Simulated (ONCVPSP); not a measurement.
**Nitrogen: generating and testing an ONCV potential**

Task: generate the file, and judge it by its errors in other configurations, its logarithmic derivatives, its ghosts and its cutoff.

The numbers are computed with ONCVPSP 4.0.1.1 (patched build) (LDA (Perdew-Wang 92), scalar-relativistic, spin-unpolarised reference atom).

## 1. Settings

Typed settings, in words:

| Property | Result |
| --- | --- |
| element | nitrogen (N, Z = 7) |
| type | optimised norm-conserving Vanderbilt (ONCV) |
| frozen core | [He] |
| valence charge | 5 |
| reference configuration | 2s2 2p3 |
| partial waves | 2s: rc 0.70 bohr, ncon 4, nbas 7, qcut 10.2 1/bohr, 3 projectors, debl 0.4 Ha; 2p: rc 1.65 bohr, ncon 4, nbas 8, qcut 8.8 1/bohr, 2 projectors, debl 1.6 Ha; d scattering state at 0.33 Ha: rc 1.35 bohr, ncon 3, nbas 7, qcut 8.5 1/bohr, 2 projectors, debl 1.8 Ha |
| local potential | polynomial inside 0.60 bohr (lpopt 1, dvloc0 6 Ha) |
| core correction | Teter function, fcfact 2.75, rcfact 1.75 |

The outer shells as boxes (Hund's rule for the drawing; the calculation is spin-unpolarised):

```
[He] core
2s [↑↓]
2p [↑ ][↑ ][↑ ]
```

An earlier all-electron run gives the scale for the radii.

All-electron outer shells of the reference configuration (LDA (PZ), scalar-relativistic, ld1.x):

```
shell  level (eV)  outermost node (bohr)  outermost maximum (bohr)
   1s     -381.53                      –                      0.15
   2s      -18.42                   0.32                      1.02
   2p       -7.24                      –                      0.97
```

## 2. Generating the potential

N.dat

```
# ATOM AND REFERENCE CONFIGURATION
# atsym  z   nc   nv     iexc    psfile
  N 7.00    1    2  -001012      upf
#
#   n    l    f
    1    0    2.00
    2    0    2.00
    2    1    3.00
#
# PSEUDOPOTENTIAL AND OPTIMIZATION
# lmax
    2
#
#   l,   rc,      ep,       ncon, nbas, qcut
    0    0.70    0.00    4    7   10.20
    1    1.65    0.00    4    8    8.80
    2    1.35    0.33    3    7    8.50
#
# LOCAL POTENTIAL
# lloc, lpopt,  rc(5),   dvloc0
    4    1    0.60    6.00
#
# VANDERBILT-KLEINMAN-BYLANDER PROJECTORs
# l, nproj, debl
    0    3    0.40
    1    2    1.60
    2    2    1.80
#
# MODEL CORE CHARGE
# icmod, fcfact, rcfact
    3    2.75    1.75
#
# LOG DERIVATIVE ANALYSIS
# epsh1, epsh2, depsh
   -2.00    5.00    0.02
#
# OUTPUT GRID
# rlmax, drl
    6.00    0.01
#
# TEST CONFIGURATIONS
# ncnf
    4
# nvcnf
#   n    l    f
    2
    2    0    2.00
    2    1    2.00
#
    2
    2    0    2.00
    2    1    1.00
#
    2
    2    0    2.00
    2    1    0.00
#
    2
    2    0    1.00
    2    1    3.00
#
```

Started as:

```bash
$ oncvpsp.x < N.dat > N.out
```

Output in N.out (without the consistency checks and plot data):

```text
ONCVPSP  (Optimized Norm-Conservinng Vanderbilt PSeudopotential)
scalar-relativistic version 4.0.1.1, modified

#   n    l    f        energy (Ha)
    1    0    2.00    -1.4020212E+01
    2    0    2.00    -6.7696345E-01
    2    1    3.00    -2.6603821E-01

Reference configufation results
  iterations    22
  all-electron total energy (Ha)   -5.40545669D+01

Begin loop to  construct optimized pseudo wave functions
and semi-local pseudopoentials for all angular momenta

WARNING wellstate: negative energy specified for n= 3 l=  0
WARNING scattering state with energy  0.25000000
WARNING will be used for the first projector

   Wellstate for l =  0  n =  3
     eigenvalue =   0.2500
     asymptotic potential =   0.7500
     half-point radius =  5.2414

   Wellstate for l =  0  n =  4
     eigenvalue =   0.6500
     asymptotic potential =   1.1500
     half-point radius =  6.5498

Calculating optimized projector #   1

 for l=   0

    Fraction of norm inside rc  0.112722
    Optimizing pswf for qcut=  10.23 a_B^-1,  ecut=  52.29 Ha
    Residual kinetic energy error=  2.11D-03 Ha

    Energy error per electron        Cutoff
         Ha          eV             Ha
         0.01000     0.27211       18.83
         0.00100     0.02721      115.43
         0.00010     0.00272      243.43
         0.00001     0.00027      349.11

Calculating optimized projector #   2

 for l=   0

    Fraction of norm inside rc  0.022885
    Optimizing pswf for qcut=  10.23 a_B^-1,  ecut=  52.29 Ha
    Residual kinetic energy error=  2.13D-04 Ha

    Energy error per electron        Cutoff
         Ha          eV             Ha
         0.01000     0.27211       12.68
         0.00100     0.02721       25.20
         0.00010     0.00272      198.16
         0.00001     0.00027      356.51

Calculating optimized projector #   3

 for l=   0

    Fraction of norm inside rc  0.017020
    Optimizing pswf for qcut=  10.23 a_B^-1,  ecut=  52.29 Ha
    Residual kinetic energy error=  2.07D-04 Ha

    Energy error per electron        Cutoff
         Ha          eV             Ha
         0.01000     0.27211       12.34
         0.00100     0.02721       26.46
         0.00010     0.00272      269.03
         0.00001     0.00027      354.53

   Wellstate for l =  1  n =  4
     eigenvalue =   1.3340
     asymptotic potential =   1.8340
     half-point radius =  4.4305

Calculating optimized projector #   1

 for l=   1

    Fraction of norm inside rc  0.666591
    Optimizing pswf for qcut=   8.79 a_B^-1,  ecut=  38.67 Ha
    Residual kinetic energy error=  1.90D-07 Ha

    Energy error per electron        Cutoff
         Ha          eV             Ha
         0.01000     0.27211       18.17
         0.00100     0.02721       24.30
         0.00010     0.00272       29.20
         0.00001     0.00027       32.94

Calculating optimized projector #   2

 for l=   1

    Fraction of norm inside rc  0.101670
    Optimizing pswf for qcut=   8.79 a_B^-1,  ecut=  38.67 Ha
    Residual kinetic energy error=  1.11D-06 Ha

    Energy error per electron        Cutoff
         Ha          eV             Ha
         0.01000     0.27211       18.22
         0.00100     0.02721       25.20
         0.00010     0.00272       30.67
         0.00001     0.00027       34.89

   Wellstate for l =  2  n =  3
     eigenvalue =   0.3300
     asymptotic potential =   0.8300
     half-point radius =  6.6375

   Wellstate for l =  2  n =  4
     eigenvalue =   2.1300
     asymptotic potential =   2.6300
     half-point radius =  3.2481

Calculating optimized projector #   1

 for l=   2

    Fraction of norm inside rc  0.006683
    Optimizing pswf for qcut=   8.49 a_B^-1,  ecut=  36.01 Ha
    Residual kinetic energy error=  2.91D-08 Ha

    Energy error per electron        Cutoff
         Ha          eV             Ha
         0.01000     0.27211        1.69
         0.00100     0.02721        5.51
         0.00010     0.00272       12.82
         0.00001     0.00027       20.71

Calculating optimized projector #   2

 for l=   2

    Fraction of norm inside rc  0.139104
    Optimizing pswf for qcut=   8.49 a_B^-1,  ecut=  36.01 Ha
    Residual kinetic energy error=  3.72D-06 Ha

    Energy error per electron        Cutoff
         Ha          eV             Ha
         0.01000     0.27211       11.55
         0.00100     0.02721       19.87
         0.00010     0.00272       27.52
         0.00001     0.00027       33.58

Construct Vanderbilt / Kleinmman-Bylander projectors

B matrix Hermiticity error, ll=   0
   1   2    2.4150E-05
   1   3   -3.0349E-05
   2   3    4.2893E-06

  Orthonormal projector coefficients -3.4298E+02 -7.4598E+01  6.8115E+00

B matrix Hermiticity error, ll=   1
   1   2   -5.1626E-05

  Orthonormal projector coefficients -1.7949E+00 -8.4788E-01

B matrix Hermiticity error, ll=   2
   1   2    7.0710E-06

  Orthonormal projector coefficients -1.4177E+00 -8.8342E-01

Model core correction analysis
  based on d2Exc/dn_idn_j

d2excae - all-electron derivatives

   -4.986399D-02   -4.359057D-02
   -4.359242D-02   -4.176149D-02

d2excps - pseudofunction derivatives with no core correction

   -5.109996D-02   -4.690174D-02
   -4.690298D-02   -4.466953D-02

rms 2nd derivative error    2.824359E-03

rmatch, rhocmatch    0.4635    5.3745

Teter function model core charge with specified parameters

d2excps - pseudofunction derivatives with core correction

   -4.849375D-02   -4.417004D-02
   -4.417143D-02   -4.170478D-02

rms 2nd derivative error    7.987169E-04

Pseudoatom total energy   -9.650806

Diagnostic tests using Vanderbilt-Kleinman-Bylander pseudopotentials
  1 or more projectors used as specified by nproj input data

   l    rcore       rmatch      e in        delta e   norm test  slope test

   0   0.7004018   0.7216675  -0.6769634   0.0000037   1.0000412   1.0000351
   0   0.7004018   0.7216675   0.2500000   0.0000381   1.0002457   1.0002457
   0   0.7004018   0.7216675   0.6500000   0.0000465   1.0002561   1.0002561

   1   1.6575111   1.7078368  -0.2660382  -0.0000017   1.0000255   1.0000337
   1   1.6575111   1.7078368   1.3339618   0.0000084   1.0000885   1.0000885

   2   1.3524621   1.3935258   0.3300000  -0.0000129   1.0000403   1.0000403
   2   1.3524621   1.3935258   2.1300000   0.0000162   1.0000913   1.0000913

 Testing for bound ghosts
   n   l    E NL Schr. Eq   E Basis Diag.   E Cutoff

       0                      -14.699194    528.77  WARNING - GHOST(-)
   1   0       -0.676960       -0.380900    528.77

   2   1       -0.266040       -0.262245    109.93

 Testing for highly-localized positive-energy ghosts
       l    <radius>/rc     E Basis Diag.   E Cutoff

       0        0.515622       12.941491    528.77  WARNING - GHOST(+)

Test configuration 0

   n   l     f        eae           eps        diff
   1   0  2.0000  -14.02021223
   2   0  2.0000   -0.67696345   -0.67695978    3.67D-06
   2   1  3.0000   -0.26603821   -0.26603994   -1.73D-06

    Total energies and differences
      AE_ref= -5.40545669D+01  AE_tst= -5.40545669D+01  dif=  0.00D+00
      PS_ref= -9.65080557D+00  PS_tst= -9.65080557D+00  dif=  8.88D-15
      PSP excitation error= -8.88D-15

Test configuration 1

   n   l     f        eae           eps        diff
   1   0  2.0000  -14.64322031
   2   0  2.0000   -1.18520382   -1.18500769    1.96D-04
   2   1  2.0000   -0.76502799   -0.76311937    1.91D-03

    Total energies and differences
      AE_ref= -5.40545669D+01  AE_tst= -5.35499663D+01  dif=  5.05D-01
      PS_ref= -9.65080557D+00  PS_tst= -9.14685609D+00  dif=  5.04D-01
      PSP excitation error=  6.51D-04

Test configuration 2

   n   l     f        eae           eps        diff
   1   0  2.0000  -15.45785262
   2   0  2.0000   -1.79689495   -1.79392966    2.97D-03
   2   1  1.0000   -1.38248897   -1.37338030    9.11D-03

    Total energies and differences
      AE_ref= -5.40545669D+01  AE_tst= -5.24852504D+01  dif=  1.57D+00
      PS_ref= -9.65080557D+00  PS_tst= -8.08701665D+00  dif=  1.56D+00
      PSP excitation error=  5.53D-03

Test configuration 3

   n   l     f        eae           eps        diff
   1   0  2.0000  -16.44732555
   2   0  2.0000   -2.49138995   -2.48053054    1.09D-02

    Total energies and differences
      AE_ref= -5.40545669D+01  AE_tst= -5.07517974D+01  dif=  3.30D+00
      PS_ref= -9.65080557D+00  PS_tst= -6.36989714D+00  dif=  3.28D+00
      PSP excitation error=  2.19D-02

Test configuration 4

   n   l     f        eae           eps        diff
   1   0  2.0000  -14.64522791
   2   0  1.0000   -1.18926571   -1.19023999   -9.74D-04
   2   1  3.0000   -0.76767349   -0.76825515   -5.82D-04

    Total energies and differences
      AE_ref= -5.40545669D+01  AE_tst= -5.31290838D+01  dif=  9.25D-01
      PS_ref= -9.65080557D+00  PS_tst= -8.72491971D+00  dif=  9.26D-01
      PSP excitation error= -4.03D-04
```

Run time: 4.8 s. Hardware: 1 thread of Neoverse-N1, shared host.

The projector energies used in the s channel were -0.677, 0.250, 0.650 Ha; the program set a typed value aside.

All-electron and pseudo partial waves u(r) = r·R(r), from the program's wave files:

```tsv
r (bohr)	2s AE	2s PS
0.082	-0.3629	0.0651
0.165	-0.3544	0.1283
0.248	-0.1877	0.2040
0.330	0.0262	0.2917
0.413	0.2406	0.3848
0.495	0.4274	0.4824
0.578	0.5822	0.5918
0.660	0.7001	0.7002
0.742	0.7856	0.7855
0.825	0.8431	0.8430
0.908	0.8762	0.8761
0.990	0.8892	0.8892
1.072	0.8868	0.8868
1.155	0.8722	0.8722
1.238	0.8485	0.8484
1.320	0.8184	0.8184
1.402	0.7838	0.7838
1.485	0.7458	0.7458
1.568	0.7061	0.7061
1.650	0.6661	0.6661
1.733	0.6256	0.6256
1.815	0.5863	0.5863
1.898	0.5475	0.5475
1.980	0.5105	0.5105
2.062	0.4750	0.4750
2.145	0.4408	0.4408
```

Densities times 4π (e/bohr³); a dash where the program caps the true core:

```tsv
r (bohr)	pseudo valence	true core	model core
0.082	1.473	–	14.31
0.248	2.968	–	10.97
0.413	4.878	10.21	6.371
0.578	5.8	1.287	2.708
0.742	5.508	0.1716	0.7948
0.908	4.28	0.02298	0.135
1.072	3.026	0.003227	0.008733
1.238	2.053	0.000452	3.588e-05
1.402	1.389	6.613e-05	0.0002593
1.568	0.9342	9.524e-06	1.179e-05
1.733	0.6296	1.411e-06	1.236e-05
1.898	0.4249	2e-07	5.552e-06
2.062	0.2883	0	2.003e-07
```

## 3. Transferability, from the output's test configurations

Energies count from the reference configuration 2s2 2p3; the error is all-electron less pseudo.

| valence configuration | charge | ΔE all-electron (eV) | error AE − PS (meV) |
| --- | --- | --- | --- |
| 2s2 2p2 | +1 | 13.731 | +18 |
| 2s2 2p1 | +2 | 42.703 | +150 |
| 2s2 2p0 | +3 | 89.874 | +596 |
| 2s1 2p3 | +1 | 25.184 | -11 |

## 4. Scattering by logarithmic derivatives

Taken from the files of the generation run. The phase is arctan(r·R′/R) of the radial function R, unwrapped, with energies in Ha. A pole is an energy at which the radial function vanishes at the test radius. The pseudo phase is shifted by a multiple of π to meet the all-electron one at the reference energy. Levels narrower than the energy grid can be missing from the poles. The last column is the largest difference on the grid between −0.5 and +0.5 Ha.

| channel | radius (bohr) | reference (Ha) | poles AE | poles PS | window around the reference with phases within 0.05 rad (Ha) | largest difference near zero (rad) |
| --- | --- | --- | --- | --- | --- | --- |
| s | 0.71 | -0.68 | none | none | the whole range | 0.000 |
| p | 1.68 | -0.27 | 0.43 | 0.43 | the whole range | 0.000 |
| d | 1.37 | 0.33 | none | none | the whole range | 0.000 |

Phases (rad) along the scan:

```tsv
E (Ha)	s AE	s PS	d AE	d PS
-1.98	0.299	0.299	1.159	1.159
-1.62	0.208	0.208	1.126	1.126
-1.26	0.110	0.110	1.085	1.085
-0.90	0.008	0.008	1.033	1.033
-0.54	-0.096	-0.096	0.967	0.967
-0.18	-0.202	-0.202	0.878	0.878
0.18	-0.305	-0.305	0.758	0.758
0.54	-0.406	-0.406	0.588	0.588
0.90	-0.500	-0.500	0.349	0.348
1.26	-0.589	-0.589	0.031	0.031
1.62	-0.671	-0.671	-0.326	-0.326
1.98	-0.746	-0.746	-0.644	-0.644
2.34	-0.814	-0.814	-0.885	-0.885
2.70	-0.875	-0.875	-1.057	-1.057
3.06	-0.931	-0.931	-1.180	-1.180
3.42	-0.981	-0.981	-1.270	-1.270
3.78	-1.027	-1.027	-1.340	-1.340
4.14	-1.068	-1.068	-1.395	-1.395
4.50	-1.105	-1.105	-1.441	-1.441
4.86	-1.139	-1.140	-1.480	-1.480
```

## 5. Plane-wave cutoff and ghosts

Read off the output, the cutoffs (Ha) at which the residual kinetic energy of the hardest occupied pseudo-wave falls to 1 and 0.1 mHa per electron: 115 Ha and 243 Ha.

The program's own ghost test: GHOST(-) flagged for s at -400.0 eV; GHOST(+) flagged for s at 352.2 eV.

Cutoff (Ha) at which the first wave of each channel reaches a given error (Ha per electron):

```tsv
error	s	p	d
1.0e-02	18.8	18.2	1.7
3.2e-03	36.0	21.4	3.1
1.0e-03	115.4	24.3	5.5
3.2e-04	215.9	26.9	8.8
1.0e-04	243.4	29.2	12.8
3.2e-05	266.1	31.3	16.8
1.0e-05	349.1	32.9	20.7
```

## 6. Summary of results

| quantity | value |
| --- | --- |
| cutoffs for 1 and 0.1 mHa per electron, occupied waves | 115 Ha and 243 Ha |
| bound ghosts | s at -399.99 eV |
| GHOST(+) flags | s at 352 eV |
| largest test error (AE − PS) | +596 meV, for 2s2 2p0 |
| largest phase difference near zero energy, channels read | 0.000 rad |
| rms error of d²Exc/dn², without and with the model core | 2.82 and 0.80 mHa |
| projector energies reset by the program | s: -0.677, 0.250, 0.650 Ha |

**Reading.** It has a bound ghost (s), a state that the atom doesn't have, and that rules the file out. Close by lies the frozen 1s level (-381.5 eV). By total energies transferability is poor: the largest error is 596 meV on 89.9 eV, for 2s2 2p0. That test lies far up in energy; among those under 40 eV, nearer to bonding, the largest error is 18 meV. The potential is very hard: the looser tolerance needs 115 Ha. At the looser tolerance the 2s wave is the slowest; 2p needs 24 Ha. Near zero energy the phases of the channels with partial waves agree within 0.001 rad. The program also flags highly localised states, GHOST(+) (s). All of this concerns the isolated atom, not yet a solid.
